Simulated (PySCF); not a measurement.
# C6H5CuN2 (Cu(py)(CN)): the cost of one run

The runs use PySCF 2.14.0, with density-fitted response routines of our own; the level of theory stands in each step. All values are computed, except where a source is named. Atoms are numbered from 0 throughout.

## Step 1: Starting geometry

14 atoms, charge 0, multiplicity 1; geometry from: GFN2-xTB. The atoms were then displaced at random by about 0.03 Å, so the start is not that level's minimum.

Bonds of the start (Å): Cu0–N1 1.90, Cu0–C12 1.92, N1–C2 1.31, N1–C6 1.32, C2–C3 1.42, C2–H7 1.16, C3–C4 1.46, C3–H8 1.05, C4–C5 1.36, C4–H9 1.14, C5–C6 1.37, C5–H10 1.12, C6–H11 1.07, C12–N13 1.11.

## Step 2: Relaxing the molecule at PBE0-D3(BJ)/def2-SVP

What the job is given:

```
{"job": {"xc": "PBE0", "basis": "def2-SVP", "d3": "d3bj", "grid": 1, "maxiter": 40, "shake": 0.03, "kind": "geom"}, "charge": 0, "multiplicity": 1}
Cu     0.147680    -0.116250    -2.357750
N     -0.164620     0.169560    -0.504650
C      0.684630     0.885960     0.185560
C      0.966360     0.792860     1.572390
C      0.027220    -0.106650     2.239430
C     -0.902690    -0.804710     1.535630
C     -0.924410    -0.663070     0.173840
H      1.413380     1.599460    -0.357120
H      1.592920     1.399810     2.160590
H      0.092790    -0.191310     3.373810
H     -1.591980    -1.514170     2.056340
H     -1.665950    -1.196680    -0.391090
C      0.099760    -0.101550    -4.272150
N      0.205480    -0.197070    -5.371600
```

The run is started by

```console
OMP_NUM_THREADS=1 python probes_run.py task.json out
```

The driver reads the jobs from task.json and runs them one after another.

Q: Estimate the wall time and peak memory of this first job on 1 thread of Intel Xeon at 2.50GHz, shared host.

About 8.1 min, with a peak of 0.72 GiB.
